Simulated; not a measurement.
# La (P6_3/mmc): convergence test of the plane-wave cutoff

How high a cutoff does La (P6_3/mmc) need? Aim: a convergence test of the plane-wave cutoff, for La (P6_3/mmc), run from a script.

All numbers are computed with an electronic-structure code through its Python package. Level of theory: DFT PBE, plane waves, PAW.

## Step 1: The structure

The structure is hexagonal, space group P6_3/mmc (No. 194). Conventional cell: a = 3.750 Å, b = 3.750 Å, c = 6.070 Å, α = 90.00°, β = 90.00°, γ = 120.00°. La (site symmetry -6m2) has 12 La at 3.73 to 3.75 Å as nearest neighbours.

POSCAR_la, read by the script:

```text
La
1.0
   3.75000000    0.00000000    0.00000000
  -1.87500000    3.24759526    0.00000000
   0.00000000    0.00000000    6.07000000
La
2
Direct
   0.33333333    0.66666667    0.25000000
   0.66666667    0.33333333    0.75000000
```

## Step 2: Script

The input, la.py:

```python
import dft as az
from ase.io import read
import pandas as pd

KGRID = (8, 8, 4)
SMEARING_WIDTH = 0.15

atoms = read('POSCAR_la', format='vasp')
structure = az.Crystal.from_ase(atoms)

job = (
    structure.calculation()
    .functional(az.Functional.PBE)
    .kpoints(*KGRID)
    .occupations(az.OccupationsMethod.FERMI_DIRAC, width=SMEARING_WIDTH)
    .stress()
)

rows = []
for value in [250, 350, 450, 550]:
    data = job.basis(value).run().report
    rows.append((value, data['free_energy_ev'] / len(data['lattice']['sites']), data['n_iterations'], sum(data['stress_gpa'][i][i] for i in range(3)) / 3, data['n_pw']))

table = pd.DataFrame(rows, columns=['cutoff (eV)', 'F/atom (eV)', 'iterations', 'P (GPa)', 'plane waves'])
print(table.round(5).to_string(index=False))

for row in rows[:-1]:
    shift = 1000 * (row[1] - rows[-1][1])
    print(f'{row[0]}: {shift:+.2f} meV/atom' + ('  (within 1 meV)' if abs(shift) < 1 else ''))
```

## Step 3: The calls as engine input

The engine receives this input (first run):

```yaml
crystal:
  lattice:
    - [3.75, 0.0, 0.0]
    - [-1.875, 3.24759526, 0.0]
    - [0.0, 0.0, 6.07]
  atoms:
    - { symbol: La, position: [0.3333333299999999, 0.66666667, 0.25] }
    - { symbol: La, position: [0.66666667, 0.33333333, 0.75] }
basis:
  ecutwfc: 250.0
kpoints:
  mp_grid:
    grid: [8, 8, 4]
hamiltonian:
  xc: pbe
scf:
  occupations:
    method: fermi_dirac
    width: 0.15
output:
  stress: true
```

## Step 4: Launch

Started as:

```sh
$ python la.py
```

The log of the run:

```text
DeckWarning: basis.ecutwfc = 250 eV is below the records' recommended 420 eV, and the density's cutoff is lower with it unless basis.ecutrho_ratio is high enough to keep the records' density cutoff: compare with a run at a higher cutoff
DeckWarning: basis.ecutwfc = 350 eV is below the records' recommended 420 eV, and the density's cutoff is lower with it unless basis.ecutrho_ratio is high enough to keep the records' density cutoff: compare with a run at a higher cutoff
 cutoff (eV)  F/atom (eV)  iterations  P (GPa)  plane waves
         250  -6249.90051           6  0.94184          663
         350  -6250.12830           6  0.82197         1099
         450  -6250.13118           6  0.82048         1629
         550  -6250.13153           6  0.82042         2165
250: +231.03 meV/atom
350: +3.23 meV/atom
450: +0.35 meV/atom  (within 1 meV)
```

(Warnings from the package without file and line.)

Run time: 8.3 s. Hardware: 1 thread of Arm Neoverse V2, shared host; peak memory 0.51 GiB.

## Step 5: Inputs of later runs

The engine's inputs for the other runs:

Run 2, against run 1:

```diff
@@ -10 +10 @@
-  ecutwfc: 250.0
+  ecutwfc: 350.0
```

Run 3, against run 1:

```diff
@@ -10 +10 @@
-  ecutwfc: 250.0
+  ecutwfc: 450.0
```

Run 4, against run 1:

```diff
@@ -10 +10 @@
-  ecutwfc: 250.0
+  ecutwfc: 550.0
```

Lines on the test bed's own set-up are left out of the output.

## Step 6: What each run gave

From the records of these 4 runs:

| run | cutoff (eV) | energy from run 4 (meV/atom) | pressure (GPa) | SCF cycles | CPU time (s) |
| --- | --- | --- | --- | --- | --- |
| 1 | 250 | 231.03 | 0.94 | 6 | 1 |
| 2 | 350 | 3.23 | 0.82 | 6 | 1.4 |
| 3 | 450 | 0.35 | 0.82 | 6 | 2.2 |
| 4 | 550 | 0.00 | 0.82 | 6 | 2.8 |

Energies are free energies F = E - TS of the smeared occupations. 

## Step 7: What came out

| quantity | value |
| --- | --- |
| runs compared | 4 |
| last run but one, from the last | +0.35 meV/atom |
| within 5 meV/atom of the last run from | 350 |

In words: Runs 1, 2: each has a cutoff under the recommended one, so what rests on them isn't a property of the system. From 450 eV on it stays within 1 meV an atom of the value at 550 eV; the first row (250 eV) is off by 231.0 meV and the last but one by 0.35 meV. The energy falls steadily, as expected when plane waves are added. The pressure moves from 0.94 to 0.82 GPa (the program's stress holds a Pulay correction, so it settles early). Notes:
- The mesh is modest for a metal, so energies can be off by several to tens of meV an atom and pressures by half a GPa or more; differences at equal mesh fare better.
- A Fermi-Dirac width this large means warm electrons, whose thermal share enters the free energy.
- Pressure is positive in compression.
- Shifts are counted from the last row, which is itself no proven limit.
